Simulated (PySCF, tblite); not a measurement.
# C₄H₁₂GeOSi: geometry, infrared bands and NMR shifts, part 2 of 2

tblite 0.8.0 and PySCF 2.14.0. Atoms count from 0.

## 4. Shielding tensors: PBE0/pcSseg-1

What the job is given:

```
{"job": {"kind": "nmr", "xc": "PBE0", "basis": "pcSseg-1"}, "charge": 0, "multiplicity": 1}
C     -2.233048     0.776828     0.495633
C     -2.240833    -0.681101     0.055465
Ge    -0.597239    -1.205928    -0.948029
O      0.835610    -1.319193     0.062437
C      1.449359    -0.361850     0.870612
C      1.479920     1.095290     0.407606
Si     3.169702     0.268088     0.384009
H     -1.401188     0.968656     1.170879
H     -2.129886     1.436397    -0.365338
H     -3.158433     1.030463     1.011775
H     -3.108197    -0.870580    -0.576898
H     -2.331528    -1.332983     0.926573
H     -0.326877    -0.259858    -2.111118
H     -0.587020    -2.620361    -1.455048
H      1.190223    -0.506266     1.918195
H      1.229496     1.829509     1.162135
H      0.965207     1.281386    -0.526985
H      4.094540     0.624618     1.444108
H      3.690387    -0.143865    -0.903144
```

Method: GIAO PBE0/pcSseg-1 NMR shielding, non-relativistic, gas phase.

Log:

```text
coarse grid: 69392 points
cycle   1  E = -2600.2396860559  dE = -1.344e-02  |g| = 1.133e+00  |ddm| = 3.943e+00
cycle   2  E = -2599.9773432208  dE =  2.623e-01  |g| = 1.589e+00  |ddm| = 2.007e+00
cycle   3  E = -2600.3816259790  dE = -4.043e-01  |g| = 2.966e-01  |ddm| = 1.567e+00
cycle   4  E = -2600.3972720002  dE = -1.565e-02  |g| = 8.032e-02  |ddm| = 2.797e-01
cycle   5  E = -2600.3982873002  dE = -1.015e-03  |g| = 1.584e-02  |ddm| = 7.443e-02
cycle   6  E = -2600.3983443522  dE = -5.705e-05  |g| = 6.068e-03  |ddm| = 2.006e-02
cycle   7  E = -2600.3983525848  dE = -8.233e-06  |g| = 1.161e-03  |ddm| = 6.382e-03
final grid: 145472 points
cycle   8  E = -2600.3983704284  dE =  2.725e-07  |g| = 1.616e-03  |ddm| = 3.390e-03
cycle   9  E = -2600.3983694990  dE =  9.294e-07  |g| = 2.461e-03  |ddm| = 4.252e-03
cycle  10  E = -2600.3983711328  dE = -1.634e-06  |g| = 1.412e-04  |ddm| = 2.597e-03
cycle  11  E = -2600.3983711365  dE = -3.693e-09  |g| = 4.057e-05  |ddm| = 1.251e-04
cycle  12  E = -2600.3983711368  dE = -2.537e-10  |g| = 7.414e-06  |ddm| = 3.770e-05
converged SCF energy = -2600.3983711368

GIAO shielding tensors (ppm)
atom      isotropic    diamagn.    paramagn.     s11        s22        s33       span
  0 C      173.727     249.102     -75.375    165.821    171.047    184.313     18.492
  1 C      171.853     252.620     -80.767    163.376    172.951    179.231     15.855
  2 Ge    1359.263    2757.065   -1397.803   1197.380   1362.098   1518.309    320.929
  3 O      310.285     401.008     -90.723    263.775    308.720    358.360     94.585
  4 C      129.525     244.460    -114.935     75.906    105.556    207.112    131.206
  5 C      182.238     255.152     -72.914    154.983    182.403    209.328     54.345
  6 Si     491.879     881.063    -389.184    397.931    402.166    675.540    277.609
  7 H       30.009      33.519      -3.511     24.528     30.426     35.072     10.544
  8 H       30.376      31.755      -1.379     26.453     28.720     35.955      9.502
  9 H       30.097      28.842       1.255     24.747     27.332     38.211     13.463
 10 H       30.938      29.964       0.974     25.503     28.849     38.462     12.959
 11 H       30.344      31.442      -1.097     26.149     28.322     36.562     10.413
 12 H       26.585      30.711      -4.126     19.917     23.418     36.421     16.504
 13 H       27.008      29.682      -2.674     19.514     22.542     38.970     19.456
 14 H       27.195      30.841      -3.646     22.181     26.291     33.113     10.932
 15 H       31.013      31.763      -0.751     25.561     27.250     40.226     14.665
 16 H       30.890      33.675      -2.785     26.055     29.555     37.060     11.005
 17 H       29.109      29.881      -0.772     23.709     26.001     37.617     13.908
 18 H       29.022      30.657      -1.635     23.488     28.197     35.380     11.892
```

It took 96 s on 1 thread of Arm Neoverse N1, shared host; peak memory 0.88 GiB.

The references, computed at this level on geometries of the same kind, shield at (ppm): 1H TMS 31.72, 13C TMS 186.9, 29Si TMS 349.2, 17O H2O 336.1, 73Ge GeMe4 1331. Their shielding less the atom's gives the shift. The references are single molecules in the gas phase, so shifts against H2O, NH3, PH3, H3PO4 or CFCl3 are not on the usual liquid scales and can be off by tens of ppm. Atoms listed in one row are averaged.

| atoms | environment | σ (ppm) | δ (ppm) |
| --- | --- | --- | --- |
| C4 | three-membered-ring carbon | 129.5 | 57.4 |
| C1 | sp3 CH2 bonded to Ge | 171.9 | 15.1 |
| C0 | methyl carbon | 173.7 | 13.2 |
| C5 | three-membered-ring carbon | 182.2 | 4.7 |
| H12 | hydrogen on a germanium bonded to C, O | 26.59 | 5.13 |
| H13 | hydrogen on a germanium bonded to C, O | 27.01 | 4.71 |
| H14 | hydrogen on a three-membered-ring carbon | 27.19 | 4.52 |
| H18 | hydrogen on a silicon bonded to 2 C, in a 3-membered ring | 29.02 | 2.70 |
| H17 | hydrogen on a silicon bonded to 2 C, in a 3-membered ring | 29.11 | 2.61 |
| H7, H8, H9 | hydrogen on a methyl carbon | 30.16 | 1.56 |
| H11 | hydrogen on an sp3 CH2 bonded to Ge | 30.34 | 1.37 |
| H16 | hydrogen on a three-membered-ring carbon | 30.89 | 0.83 |
| H10 | hydrogen on an sp3 CH2 bonded to Ge | 30.94 | 0.78 |
| H15 | hydrogen on a three-membered-ring carbon | 31.01 | 0.70 |
| Ge2 | germanium bonded to C, O, 2 H | 1359 | -28 |
| O3 | oxygen bonded to C, Ge | 310.3 | 25.8 |
| Si6 | silicon bonded to 2 C, 2 H, in a 3-membered ring | 491.9 | -142.7 |

The run also stored atomic charges by several schemes (e):

| atoms | Mulliken | IAO | Hirshfeld | ESP fit |
| --- | --- | --- | --- | --- |
| C0 | -0.28 | -0.41 | -0.12 | -0.15 |
| C1 | -0.54 | -0.51 | -0.14 | -0.07 |
| Ge2 | 0.68 | 0.84 | 0.41 | 0.42 |
| O3 | -0.70 | -0.60 | -0.24 | -0.38 |
| C4 | -0.06 | -0.14 | -0.05 | -0.09 |
| C5 | -0.49 | -0.55 | -0.18 | -0.46 |
| Si6 | 0.50 | 0.62 | 0.29 | 0.10 |

Mayer bond orders: C0–C1 1.04, C1–Ge2 0.92, Ge2–O3 0.80, O3–C4 0.91, C4–C5 0.90, C5–Si6 0.94, Si6–C4 0.93.

Ring of atoms C4, C5, Si6: NICS(0) -25.2, NICS(1) -8.0, NICS(1)zz -15.6 ppm (means of both faces; NICS(1) differs between them: -9.7 and -6.3).


In rings of three or four atoms NICS is ruled by the nearby σ bonds, so it says little on aromaticity.

The fields below are evaluated on a grid from the run's orbitals.

Frontier orbitals at PBE0/pcSseg-1, with the share of their density that lies nearest to each atom:

| orbital | energy (eV) | lies on |
| --- | --- | --- |
| HOMO | -6.26 | Si6 23 %; C4 22 %; O3 21 % |
| LUMO | 0.30 | Si6 25 %; H17, H18 about 16 % each; C4, C5 about 9 % each |

ELF in a plane through or near 8 of the atoms.

Ten even steps from ' ' (0.00) to '@' (1.00):
```
                                                        
                                                        
                                                        
                                                        
                    ....                                
                  --@@@@++    ==++..--%%@@**            
        ----      ++@@@@%%  ..@@@@####@@@@@@..          
      ++@@@@**::::==%%%%==  --@@@@%%**@@@@@@..          
    ..%%@@@@@@====++++**++..  ++##++--**--              
      ++@@@@::++..++%%@@++      ::##%%**::..            
        --==..##--==++==::....::**##::**@@@@==          
        ..==**==----..==##**....--%%**@@@@@@##          
        ..++@@%%==  ..##%%**--**--====++@@@@::          
          --**++..  ..**++::..--..--..                  
            ..        ..    ##@@@@%%..                  
                          ::@@@@@@@@++                  
                          --@@@@@@@@--                  
                            ::++++..                    
                                                        
                                                        
```
The map spans 13.7 Å across and 11.1 Å up, centred on the molecule. Atoms in the plane (x, y in Å): C0 (2.1, 1.1), C1 (2.3, -0.3), Ge2 (0.8, -1.5), Si6 (-3.2, -0.1), H7 (1.2, 1.6), H9 (3.0, 1.7), H10 (3.2, -0.7), H13 (1.0, -3.0).

log10 of the density (e/Å³) in the same plane.

Ten even steps from ' ' (-4.0) to '@' (1.8):
```
                                                        
                                                        
                                                        
                                  ......                
                ..::::::::....::::::::--::::            
      ....::::::----======------==========--::          
    ..::--------==++****++====++**********==::..        
    ::--==++++++++++****++====**########**==--..        
  ..::--++**********####**====++**####**++==::..        
  ..::--++****%%##**####**++====++**##**++==--..        
    ::--==++**@@##********++++++**##%%##**++--::        
    ..::==++******++++**##****##******####++==::        
    ..::--==++++++==++**##**%%@@%%**++++++==--..        
      ..::--====----==++++++**%%##++====----..          
        ..::::::::::----====******++==--::..            
          ........  ..::--==++****++--::..              
                      ..::--========::::                
                        ..::::----::....                
                            ........                    
                                                        
```
The map spans 13.7 Å across and 11.1 Å up, centred on the molecule. Atoms in the plane (x, y in Å): C0 (2.1, 1.1), C1 (2.3, -0.3), Ge2 (0.8, -1.5), Si6 (-3.2, -0.1), H7 (1.2, 1.6), H9 (3.0, 1.7), H10 (3.2, -0.7), H13 (1.0, -3.0).

On the surface of density 0.002 e/bohr³ the electrostatic potential runs from -1.52 V near O3 to 0.98 V near H10.

## 5. What came out

What follows sums up all 2 parts.

| quantity | value |
| --- | --- |
| strongest single infrared mode (GFN2-xTB) | 1984 cm⁻¹, 458 km/mol |
| zero-point energy (GFN2-xTB) | 88.5 kcal/mol |
| 13C shifts against TMS (PBE0/pcSseg-1) | 57.4, 15.1, 13.2, 4.7 ppm |
| 1H shifts against TMS (PBE0/pcSseg-1, means over atoms taken as alike) | 5.13, 4.71, 4.52, 2.70, 2.61, 1.56, 1.37, 0.83, 0.78, 0.70 ppm |
| 73Ge shifts against GeMe4 (PBE0/pcSseg-1) | -28 ppm |
| 17O shifts against H2O (PBE0/pcSseg-1) | 25.8 ppm |
| 29Si shifts against TMS (PBE0/pcSseg-1) | -142.7 ppm |
| surface potential, least and greatest | -1.52 V and 0.98 V |

Over 276 steps the energy fell by 0.815 eV; of the close pairs, Ge2–H13 changed most, 1.571 to 1.503 Å. The lowest mode is slightly imaginary (11i cm⁻¹), a soft motion within the noise of the Hessian, so the minimum is not strictly shown. The strongest single mode, at 1984 cm⁻¹, moves mainly H13. GFN2-xTB is a fitted tight-binding method: band positions and strengths are rough. Its intensities can rank the bands wrongly. At PBE0/pcSseg-1: The widest tensor belongs to Ge2: span 321 ppm, with a paramagnetic part of -1398 ppm. Spin-orbit coupling is left out, which matters for shieldings and couplings at and beside the heavy atoms.
